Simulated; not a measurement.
# SrMnO3 (Pm-3m): seeking the equilibrium cell

Aim: the volume at which the pressure of SrMnO3 (Pm-3m) vanishes.

Program: an electronic-structure code. Level of theory: DFT PBE, scalar-relativistic, plane waves, PAW. These are calculated values, not measurements.

**1. The system as given**

Symmetry: Pm-3m, No. 221, cubic system. The conventional cell has a = 3.806 Å, b = 3.806 Å, c = 3.806 Å, α = 90.00°, β = 90.00°, γ = 90.00°. Around Sr (site symmetry m-3m) lie 12 O at 2.69 Å. Mn (site symmetry m-3m) is surrounded by 6 O at 1.90 Å. Around O (site symmetry 4/mmm) lie 2 Mn at 1.90 Å and 4 Sr at 2.69 Å.

Coordinates:

```xyz
5
Lattice="3.8062 0.0000 0.0000 0.0000 3.8062 0.0000 0.0000 0.0000 3.8062" Properties=species:S:1:pos:R:3 pbc="T T T"
Sr    1.9031    1.9031    1.9031
Mn    0.0000    0.0000    0.0000
O     1.9031    0.0000    0.0000
O     0.0000    1.9031    0.0000
O     0.0000    0.0000    1.9031
```

Starting moments: Mn 3.00 μB.

**2. First run, at the start cell**

The input, input.yaml:

```yaml
crystal:
  lattice:
    - [3.8062, 0.0, 0.0]
    - [0.0, 3.8062, 0.0]
    - [0.0, 0.0, 3.8062]
  atoms:
    - { symbol: Sr, position: [0.5, 0.5, 0.5] }
    - { symbol: Mn, position: [0.0, 0.0, 0.0], spin: 3.0 }
    - { symbol: O, position: [0.5, 0.0, 0.0] }
    - { symbol: O, position: [0.0, 0.5, 0.0] }
    - { symbol: O, position: [0.0, 0.0, 0.5] }
basis:
  ecutwfc: 420
  ecutrho_ratio: 4
kpoints:
  mp_grid: { grid: [8, 8, 8] }
hamiltonian:
  xc: pbe
scf:
  occupations: { method: gaussian, width: 0.05 }
output:
  forces: true
  stress: true
  eigenvalues: true
  populations: true
magnetization:
  spin_polarized: true
```

On the command line:

```console
dft run input.yaml --threads 2 --pin off --max-ram 5120MiB --backend cpu --events-out ev --progress --plain --runs-dir out
```

Log:

```text
Warning: RAYON_NUM_THREADS=2 ignored (pool sized by the plan → 2); use --threads N
Engine: dft, aarch64-unknown-linux-gnu
Pseudopotentials: kind: paw
Pseudopotential: Sr, paw, valence charge 10, recommended cutoff 420 eV (normal), Sr.paw
Pseudopotential: Mn, paw, valence charge 15, recommended cutoff 420 eV (normal), Mn.paw
Pseudopotential: O, paw, valence charge 6, recommended cutoff 420 eV (normal), O.paw
Functional definition: PBE
  parameter kappa = 0.804
  parameter beta = 0.06672455060314922
  exchange = pbe_x(kappa = kappa, mu = beta*pi^2/3)
  correlation = pbe_c(beta = beta)
Crystal: 5 atoms, lattice volume = 55.141 Å³
Basis set: ecut = 420 eV, 1045 PW (Γ), exchange–correlation on 54×54×54 points (8 copies of the dense FFT grid, shifted against one another)
Bands: 28, of which v1, the nominal top of the filled ones, is band 22 counted from 1 (21 counted from 0)
Symmetry: 48 space group operations
Space group: Pm-3m (ITA 221), of the structure as read, at distance tolerance 3.8e-5 Å
Magnetic group: BNS 221.92 (UNI 1594), of the structure as read, at distance tolerance 3.8e-5 Å
k-points: 35 of 512
Non-local potential: Sr, projectors of the file, l = 0: 3, l = 1: 2, l = 2: 2
Non-local potential: Mn, projectors of the file, l = 0: 3, l = 1: 2, l = 2: 3, l = 3: 1
Non-local potential: O, projectors of the file, l = 0: 2, l = 1: 2, l = 2: 1
PAW form: soft (Blöchl's): semilocal exchange-correlation on the pseudo side does not see the compensation charge
PAW one-centre angular grid: Sr, 110 points (default); XC on 64 Gauss nodes
PAW one-centre angular grid: Mn, 590 points (default); XC on 64 Gauss nodes
PAW one-centre angular grid: O, 110 points (default); XC on 64 Gauss nodes
Initial density: superposition of atomic densities (chi_scale 0.1, normalization cell, long waves kept (reshape's long-wave potential 0.00 eV rms))
Starting moments: Σ|m| = 3 μB on 1 of 5 sites
Initial wavefunctions: pseudopotential atomic-orbital guess
Functional: x = pbe(κ = 0.804, μ = 0.2195149727645171), c = pbe(β = 0.06672455060314922)
SCF iter   1: F=—  HF=-9149.388006 eV  |F-HF|=—  |Δ(HF+E_count)|=         —  Δρ=4.67e-2 (↑4.67e-2 ↓2.97e-2)  dr2=1.44e0  dr2_m=3.09e-1  M=3.000 μB ∫|m|=3.153 μB  β_m=0.30  ethr=3.10e-3  ⟨swp⟩=7.2  Hψ=9345  notcnv=0
Mixer restart at iter 1: flushing history
preconditioner: auto → Kerker (q_TF=auto, 2.618 Å⁻¹)  [metal: Δε(μ)=0.013 eV  Ē_g=12.587 eV  σ=0.050 eV  W_gap=0.14  n_scr=18 (ndim 8)  ℏωp=28.7 eV  f_vac=0.000  D(μ)=1.69/eV (n_scr^D=18)]
spin=Collinear: Kerker preconditioning applied to the charge; magnetization (m = ρ↑ − ρ↓) channel mixes plain (no charge-response kernel on spin).
SCF iter   2: F=—  HF=-9149.120223 eV  |F-HF|=—  |Δ(HF+E_count)|=   2.68e-1  Δρ=3.39e-2 (↑3.39e-2 ↓2.10e-2)  dr2=8.50e-1  dr2_m=1.59e-1  M=3.000 μB ∫|m|=3.155 μB  β_m=0.65  ethr=3.10e-3  ⟨swp⟩=2.0  Hψ=2827  notcnv=0  defer=113
SCF iter   3: F=—  HF=-9149.083476 eV  |F-HF|=—  |Δ(HF+E_count)|=   3.67e-2  Δρ=5.99e-3 (↑5.48e-3 ↓5.99e-3)  dr2=4.41e-2  dr2_m=7.92e-3  M=3.000 μB ∫|m|=3.139 μB  β_m=0.82  ethr=1.98e-3  ⟨swp⟩=2.7  Hψ=3739  notcnv=0  defer=135
SCF iter   4: F=—  HF=-9149.093114 eV  |F-HF|=—  |Δ(HF+E_count)|=   9.64e-3  Δρ=2.72e-3 (↑2.34e-3 ↓2.72e-3)  dr2=1.06e-2  dr2_m=5.21e-4  M=3.000 μB ∫|m|=3.128 μB  β_m=0.91  ethr=1.03e-4  ⟨swp⟩=2.2  Hψ=3798  notcnv=0  defer=132
SCF iter   5: F=—  HF=-9149.092363 eV  |F-HF|=—  |Δ(HF+E_count)|=         —  Δρ=2.24e-3 (↑2.24e-3 ↓1.58e-3)  dr2=4.96e-3  dr2_m=7.97e-5  M=3.000 μB ∫|m|=3.119 μB  β_m=0.91  ethr=2.47e-5  ⟨swp⟩=2.0  Hψ=3786  notcnv=0  defer=132
Mixer restart at iter 5: flushing history
SCF iter   6: F=—  HF=-9149.094098 eV  |F-HF|=—  |Δ(HF+E_count)|=   1.74e-3  Δρ=1.90e-3 (↑1.90e-3 ↓7.31e-4)  dr2=2.06e-3  dr2_m=2.09e-4  M=3.000 μB ∫|m|=3.122 μB  β_m=0.72  ethr=1.15e-5  ⟨swp⟩=2.0  Hψ=3788  notcnv=0  defer=132
SCF iter   7: F=—  HF=-9149.093231 eV  |F-HF|=—  |Δ(HF+E_count)|=   8.67e-4  Δρ=3.49e-4 (↑1.94e-4 ↓3.49e-4)  dr2=1.45e-4  dr2_m=5.42e-6  M=3.000 μB ∫|m|=3.120 μB  β_m=0.86  ethr=4.80e-6  ⟨swp⟩=2.0  Hψ=3813  notcnv=0  defer=132
SCF iter   8: F=—  HF=-9149.093270 eV  |F-HF|=—  |Δ(HF+E_count)|=   3.90e-5  Δρ=1.44e-4 (↑1.44e-4 ↓1.15e-4)  dr2=2.08e-5  dr2_m=2.02e-7  M=3.000 μB ∫|m|=3.121 μB  β_m=0.93  ethr=3.38e-7  ⟨swp⟩=2.0  Hψ=3404  notcnv=0  defer=132
SCF iter   9: F=—  HF=-9149.092543 eV  |F-HF|=—  |Δ(HF+E_count)|=   7.27e-4  Δρ=7.18e-5 (↑7.18e-5 ↓5.55e-5)  dr2=6.04e-6  dr2_m=7.59e-8  M=3.000 μB ∫|m|=3.121 μB  β_m=0.96  ethr=4.84e-8  ⟨swp⟩=2.0  Hψ=3415  notcnv=0  defer=132
SCF iter  10: F=—  HF=-9149.092544 eV  |F-HF|=—  |Δ(HF+E_count)|=   9.89e-7  Δρ=1.38e-5 (↑1.38e-5 ↓1.09e-5)  dr2=1.89e-7  dr2_m=8.24e-9  M=3.000 μB ∫|m|=3.121 μB  β_m=0.87  ethr=1.41e-8  ⟨swp⟩=2.0  Hψ=3306  notcnv=0  defer=132
SCF iter  11: F=—  HF=-9149.092544 eV  |F-HF|=—  |Δ(HF+E_count)|=   9.04e-9  Δρ=8.35e-6 (↑8.35e-6 ↓5.19e-6)  dr2=5.59e-8  dr2_m=4.10e-9  M=3.000 μB ∫|m|=3.121 μB  β_m=0.94  ethr=4.39e-10  ⟨swp⟩=2.2  Hψ=3005  notcnv=0  defer=132
SCF iter  12: F=-9149.092544 eV  HF=-9149.092544 eV  |F-HF|=4.04e-10  |Δ(HF+E_count)|=   4.35e-9  Δρ=9.07e-7 (↑8.79e-7 ↓9.07e-7)  dr2=9.91e-10  dr2_m=5.98e-11  M=3.000 μB ∫|m|=3.121 μB  ethr=1.30e-10  ⟨swp⟩=8.2  Hψ=8089  notcnv=0
SCF 1 converged in 12 iterations: F = -9149.092544 eV  dr2 = 9.91e-10
SCF converged after 12 iterations
Magnetization: 3.0000 μB (23.0000 up, 20.0000 down)
Absolute magnetization: 3.1347 μB (∫|ρ↑−ρ↓|, with the PAW one-centre terms)
Spin contamination: 0.0391 ħ² per cell (⟨S²⟩ above its minimum at these occupations)
Per-site moments (μB) at R_I (Å): [(0.009395959067147342, 1.110198305102798), (2.3371575766829213, 0.78502875), (0.08744398879758118, 0.78502875), (0.08744398879758096, 0.78502875), (0.08744398879758088, 0.78502875)]
Free energy (F): -9149.092544 eV
Harris-Foulkes:  -9149.092544 eV  (|F-HF|=4.04e-10)
Internal energy: -9149.090926 eV  (E = F + TS)
E sigma→0 (E₀):  -9149.091735 eV
Entropy (-TS):   -0.001618 eV (-0.324 meV/atom)
Fermi energy:    11.041733 eV
--- Per-component energies (eV) ---
  E_band       = -293.776187
  E_kinetic    = 1075.494176
  E_local      = -3720.869925  (includes V_loc(G=0)·N_el)
  E_nonlocal   = 583.601118
  E_hartree    = 1399.058142
  E_xc         = -510.842764
  E_vxc        = -593.461297  (∫ρ·V_xc dr)
  E_paw        = -4463.839942  (= ΣΔE_a)
  E_vpaw       = -436.661989  (= ΣTr[D̂ρ^β])
  E_aug_tail   = 0.007427  (compensation charges beyond the density's cutoff)
  E_ewald      = -3511.699158
  E_smearing   = -0.001618  (= −TS)
  E_closure    = -0.000000  (closes the sum)
  Σ components = -9149.092544   (vs F -9149.092544, Δ=0.00e0)
--- Forces (eV/Å), atoms counted from 1 ---
  atom   1  Sr     0.00000000    -0.00000000    -0.00000000
  atom   2  Mn    -0.00000000     0.00000000    -0.00000000
  atom   3  O      0.00000000    -0.00000000     0.00000000
  atom   4  O      0.00000000     0.00000000     0.00000000
  atom   5  O      0.00000000     0.00000000     0.00000000
  max |Σ_I F_I| component: 3.76e-29 eV/Å
--- Stress (GPa, compression-positive) ---
        3.966686       0.000000       0.000000
        0.000000       3.966686       0.000000
        0.000000       0.000000       3.966686
  P = ⅓ Tr σ = 3.9667 GPa (39.667 kbar)
--- Band table (eV; the first three rows and the last of 70) ---
  k-point 0 ↑: bands = ["-70.3786", "-39.0707", "-39.0707", "-39.0707", "-21.5009", "-7.4285", "-5.9730", "-5.9730", "-3.5293", "-3.5293", "-3.5293", "6.9190", "6.9190", "6.9190", "8.5249", "8.5249", "8.5249", "9.3834", "9.3834", "9.3834", "10.2055", "10.2055", "10.2055", "10.7390", "10.7390", "16.4857", "16.4857", "17.7577"]
  k-point 1 ↑: bands = ["-70.3786", "-39.0714", "-39.0706", "-39.0706", "-21.4957", "-7.4229", "-6.0248", "-5.9662", "-3.5180", "-3.5180", "-3.4237", "6.6027", "6.9023", "6.9023", "8.2037", "8.2037", "8.5304", "9.2381", "9.4760", "9.6053", "9.6053", "10.2752", "10.2752", "10.7413", "11.5668", "16.7617", "16.7773", "18.1311"]
  k-point 2 ↑: bands = ["-70.3786", "-39.0732", "-39.0705", "-39.0705", "-21.4830", "-7.4343", "-6.0924", "-5.9496", "-3.4905", "-3.4905", "-3.1985", "5.9226", "6.8730", "6.8730", "7.7087", "7.7087", "8.5438", "8.7298", "8.9220", "9.7254", "9.7254", "10.5773", "10.5773", "10.7454", "12.4888", "17.4780", "17.4982", "19.1275"]
  k-point 34 ↓: bands = ["-67.3794", "-36.1587", "-36.1587", "-36.1587", "-21.4012", "-5.8604", "-5.8604", "-5.8604", "-3.8549", "-3.8549", "-3.8549", "4.6785", "5.9227", "5.9227", "7.0253", "7.0253", "7.0253", "10.9093", "10.9093", "10.9093", "13.7249", "13.7249", "13.7249", "16.5754", "16.5754", "18.2512", "18.2512", "18.2512"]
--- Löwdin populations: 5 sites ---
  site symbol       q [e]    m [muB]
     0     Sr      8.2783     0.0143
     1     Mn     13.7156     2.5611
     2      O      6.8870     0.1323
     3      O      6.8870     0.1323
     4      O      6.8870     0.1323
  spilling = 0.008024 (of n_electrons = 43.000000)
```

Run time: 5.9 s. Hardware: 2 threads of Arm Neoverse V1, shared host; peak memory 0.4 GiB.

This gives: volume 11.028 Å³/atom, pressure 3.97 GPa, metallic, moments in the atoms' spheres Mn 2.34; O 0.09 μB.

**3. Next volume, run 2**

input.yaml, as its differences from that of step 2:

```diff
@@ -2,8 +2,8 @@
   lattice:
-    - [3.8062, 0.0, 0.0]
-    - [0.0, 3.8062, 0.0]
-    - [0.0, 0.0, 3.8062]
+    - [3.8394596311, 0.0, 0.0]
+    - [0.0, 3.8394596311, 0.0]
+    - [0.0, 0.0, 3.8394596311]
   atoms:
     - { symbol: Sr, position: [0.5, 0.5, 0.5] }
-    - { symbol: Mn, position: [0.0, 0.0, 0.0], spin: 3.0 }
+    - { symbol: Mn, position: [0.0, 0.0, 0.0], spin: 2.57 }
     - { symbol: O, position: [0.5, 0.0, 0.0] }
```

On the command line:

```console
dft run input.yaml --threads 2 --pin off --max-ram 5120MiB --backend cpu --events-out ev --progress --plain --runs-dir out
```

Log:

```text
Warning: RAYON_NUM_THREADS=2 ignored (pool sized by the plan → 2); use --threads N
[... 10 set-up lines as earlier in the session ...]
Crystal: 5 atoms, lattice volume = 56.599 Å³
Basis set: ecut = 420 eV, 1141 PW (Γ), exchange–correlation on 54×54×54 points (8 copies of the dense FFT grid, shifted against one another)
Bands: 28, of which v1, the nominal top of the filled ones, is band 22 counted from 1 (21 counted from 0)
[... 2 set-up lines as earlier in the session ...]
Magnetic group: BNS 221.92 (UNI 1594), of the structure as read, at distance tolerance 3.8e-5 Å
k-points: 35 of 512
[... 8 set-up lines as earlier in the session ...]
Starting moments: Σ|m| = 2.57 μB on 1 of 5 sites
[... 2 set-up lines as earlier in the session ...]
SCF iter   1: F=—  HF=-9149.405423 eV  |F-HF|=—  |Δ(HF+E_count)|=         —  Δρ=5.60e-2 (↑5.60e-2 ↓3.92e-2)  dr2=1.57e0  dr2_m=7.02e-1  M=3.000 μB ∫|m|=3.159 μB  β_m=0.30  ethr=3.10e-3  ⟨swp⟩=7.2  Hψ=9328  notcnv=0
Mixer restart at iter 1: flushing history
preconditioner: auto → Kerker (q_TF=auto, 2.606 Å⁻¹)  [metal: Δε(μ)=0.011 eV  Ē_g=12.388 eV  σ=0.050 eV  W_gap=0.13  n_scr=18 (ndim 8)  ℏωp=28.4 eV  f_vac=0.000  D(μ)=2.21/eV (n_scr^D=18)]
spin=Collinear: Kerker preconditioning applied to the charge; magnetization (m = ρ↑ − ρ↓) channel mixes plain (no charge-response kernel on spin).
SCF iter   2: F=—  HF=-9149.190742 eV  |F-HF|=—  |Δ(HF+E_count)|=   2.15e-1  Δρ=3.93e-2 (↑3.93e-2 ↓2.72e-2)  dr2=8.68e-1  dr2_m=3.45e-1  M=3.000 μB ∫|m|=3.160 μB  β_m=0.65  ethr=3.10e-3  ⟨swp⟩=2.1  Hψ=2837  notcnv=0  defer=128
SCF iter   3: F=—  HF=-9149.093582 eV  |F-HF|=—  |Δ(HF+E_count)|=   9.72e-2  Δρ=7.40e-3 (↑5.49e-3 ↓7.40e-3)  dr2=9.28e-2  dr2_m=2.66e-3  M=3.001 μB ∫|m|=3.160 μB  β_m=0.68  ethr=2.02e-3  ⟨swp⟩=2.5  Hψ=3570  notcnv=0  defer=135
SCF iter   4: F=—  HF=-9149.107907 eV  |F-HF|=—  |Δ(HF+E_count)|=   1.43e-2  Δρ=5.03e-3 (↑5.03e-3 ↓2.98e-3)  dr2=1.87e-2  dr2_m=3.77e-3  M=3.000 μB ∫|m|=3.147 μB  β_m=0.84  ethr=2.16e-4  ⟨swp⟩=3.2  Hψ=4244  notcnv=0  defer=132
SCF iter   5: F=—  HF=-9149.110083 eV  |F-HF|=—  |Δ(HF+E_count)|=   2.18e-3  Δρ=2.51e-3 (↑2.51e-3 ↓2.14e-3)  dr2=8.81e-3  dr2_m=1.02e-4  M=3.002 μB ∫|m|=3.147 μB  β_m=0.73  ethr=4.36e-5  ⟨swp⟩=2.0  Hψ=3758  notcnv=0  defer=132
SCF iter   6: F=—  HF=-9149.107949 eV  |F-HF|=—  |Δ(HF+E_count)|=   2.13e-3  Δρ=4.25e-4 (↑4.25e-4 ↓3.80e-4)  dr2=2.75e-4  dr2_m=5.02e-6  M=3.001 μB ∫|m|=3.141 μB  β_m=0.86  ethr=2.05e-5  ⟨swp⟩=2.0  Hψ=3642  notcnv=0  defer=132
SCF iter   7: F=—  HF=-9149.108127 eV  |F-HF|=—  |Δ(HF+E_count)|=   1.78e-4  Δρ=2.78e-4 (↑2.76e-4 ↓2.78e-4)  dr2=1.51e-4  dr2_m=9.71e-7  M=3.001 μB ∫|m|=3.139 μB  β_m=0.93  ethr=6.41e-7  ⟨swp⟩=2.2  Hψ=3125  notcnv=0  defer=132
SCF iter   8: F=—  HF=-9149.108143 eV  |F-HF|=—  |Δ(HF+E_count)|=   1.60e-5  Δρ=3.40e-5 (↑3.40e-5 ↓2.86e-5)  dr2=1.99e-6  dr2_m=1.82e-8  M=3.001 μB ∫|m|=3.140 μB  β_m=0.97  ethr=3.51e-7  ⟨swp⟩=2.4  Hψ=2998  notcnv=0  defer=132
SCF iter   9: F=—  HF=-9149.107451 eV  |F-HF|=—  |Δ(HF+E_count)|=   6.92e-4  Δρ=4.86e-5 (↑4.86e-5 ↓3.17e-5)  dr2=2.45e-6  dr2_m=7.72e-8  M=3.001 μB ∫|m|=3.140 μB  β_m=0.97  ethr=4.63e-9  ⟨swp⟩=2.0  Hψ=3472  notcnv=0  defer=132
SCF iter  10: F=—  HF=-9149.107451 eV  |F-HF|=—  |Δ(HF+E_count)|=   2.03e-8  Δρ=1.07e-5 (↑7.99e-6 ↓1.07e-5)  dr2=1.67e-7  dr2_m=3.35e-9  M=3.001 μB ∫|m|=3.140 μB  β_m=0.93  ethr=4.63e-9  ⟨swp⟩=2.4  Hψ=3437  notcnv=0  defer=132
SCF iter  11: F=—  HF=-9149.107451 eV  |F-HF|=—  |Δ(HF+E_count)|=   1.68e-8  Δρ=4.87e-6 (↑4.12e-6 ↓4.87e-6)  dr2=4.12e-8  dr2_m=2.82e-10  M=3.001 μB ∫|m|=3.140 μB  β_m=0.96  ethr=3.88e-10  ⟨swp⟩=1.0  Hψ=1960  notcnv=0  defer=132
SCF iter  12: F=-9149.107451 eV  HF=-9149.107451 eV  |F-HF|=2.00e-10  |Δ(HF+E_count)|=  8.88e-10  Δρ=4.28e-7 (↑3.49e-7 ↓4.28e-7)  dr2=2.76e-10  dr2_m=3.00e-12  M=3.001 μB ∫|m|=3.140 μB  ethr=9.58e-11  ⟨swp⟩=8.1  Hψ=7563  notcnv=0
SCF 1 converged in 12 iterations: F = -9149.107451 eV  dr2 = 2.76e-10
SCF converged after 12 iterations
Magnetization: 3.0007 μB (23.0004 up, 19.9996 down)
Absolute magnetization: 3.1544 μB (∫|ρ↑−ρ↓|, with the PAW one-centre terms)
Spin contamination: 0.0452 ħ² per cell (⟨S²⟩ above its minimum at these occupations)
Per-site moments (μB) at R_I (Å): [(0.00887922468956878, 1.1198995257626592), (2.3682256801475896, 0.791888548914375), (0.08079859297212948, 0.791888548914375), (0.08079859297212943, 0.791888548914375), (0.08079859297212931, 0.791888548914375)]
Free energy (F): -9149.107451 eV
Harris-Foulkes:  -9149.107451 eV  (|F-HF|=2.00e-10)
Internal energy: -9149.105628 eV  (E = F + TS)
E sigma→0 (E₀):  -9149.106539 eV
Entropy (-TS):   -0.001822 eV (-0.364 meV/atom)
Fermi energy:    10.574042 eV
--- Per-component energies (eV) ---
  E_band       = -310.029200
  E_kinetic    = 1072.724828
  E_local      = -3763.436755  (includes V_loc(G=0)·N_el)
  E_nonlocal   = 583.592343
  E_hartree    = 1413.084553
  E_xc         = -510.002591
  E_vxc        = -592.303904  (∫ρ·V_xc dr)
  E_paw        = -4463.796531  (= ΣΔE_a)
  E_vpaw       = -436.781987  (= ΣTr[D̂ρ^β])
  E_aug_tail   = 0.007304  (compensation charges beyond the density's cutoff)
  E_ewald      = -3481.278779
  E_smearing   = -0.001822  (= −TS)
  E_closure    = 0.000000  (closes the sum)
  Σ components = -9149.107451   (vs F -9149.107451, Δ=0.00e0)
--- Forces (eV/Å), atoms counted from 1 ---
  atom   1  Sr     0.00000000    -0.00000000     0.00000000
  atom   2  Mn    -0.00000000     0.00000000     0.00000000
  atom   3  O     -0.00000000    -0.00000000     0.00000000
  atom   4  O      0.00000000     0.00000000     0.00000000
  atom   5  O      0.00000000     0.00000000     0.00000000
  max |Σ_I F_I| component: 2.84e-29 eV/Å
--- Stress (GPa, compression-positive) ---
       -0.605626       0.000000       0.000000
        0.000000      -0.605626       0.000000
        0.000000       0.000000      -0.605626
  P = ⅓ Tr σ = -0.6056 GPa (-6.056 kbar)
--- Band table (eV; the first three rows and the last of 70) ---
  k-point 0 ↑: bands = ["-70.8188", "-39.5051", "-39.5051", "-39.5051", "-21.9726", "-7.6928", "-6.2812", "-6.2812", "-3.9893", "-3.9893", "-3.9893", "6.5890", "6.5890", "6.5890", "8.1153", "8.1153", "8.1153", "9.0388", "9.0388", "9.0388", "9.8122", "9.8122", "9.8122", "10.2314", "10.2314", "16.0675", "16.0675", "17.0968"]
  k-point 1 ↑: bands = ["-70.8188", "-39.5057", "-39.5050", "-39.5050", "-21.9681", "-7.6861", "-6.3323", "-6.2749", "-3.9792", "-3.9792", "-3.8903", "6.2798", "6.5750", "6.5750", "7.8271", "7.8271", "8.1204", "8.9019", "9.0823", "9.2365", "9.2365", "9.8747", "9.8747", "10.2333", "11.0581", "16.3345", "16.3483", "17.4669"]
  k-point 2 ↑: bands = ["-70.8188", "-39.5073", "-39.5049", "-39.5049", "-21.9571", "-7.6927", "-6.4021", "-6.2596", "-3.9547", "-3.9547", "-3.6794", "5.6171", "6.5514", "6.5514", "7.3622", "7.3622", "8.1328", "8.3641", "8.5999", "9.3527", "9.3527", "10.1502", "10.1502", "10.2366", "11.9455", "17.0237", "17.0419", "18.4576"]
  k-point 34 ↓: bands = ["-67.7926", "-36.5647", "-36.5647", "-36.5647", "-21.8848", "-6.1949", "-6.1949", "-6.1949", "-4.2845", "-4.2845", "-4.2845", "4.3865", "5.6494", "5.6494", "6.7058", "6.7058", "6.7058", "10.5095", "10.5095", "10.5095", "13.2458", "13.2458", "13.2458", "15.9761", "15.9761", "17.7445", "17.7445", "17.7445"]
--- Löwdin populations: 5 sites ---
  site symbol       q [e]    m [muB]
     0     Sr      8.2818     0.0139
     1     Mn     13.7054     2.5899
     2      O      6.8897     0.1231
     3      O      6.8897     0.1231
     4      O      6.8897     0.1231
  spilling = 0.007995 (of n_electrons = 43.000000)
```

Run time: 6 s. Hardware: 2 threads of Arm Neoverse V1, shared host; peak memory 0.4 GiB.

Read off: volume 11.320 Å³/atom, pressure -0.61 GPa, no gap, moments in the atoms' spheres Mn 2.37; O 0.08 μB.

[end of part 1 of 2]
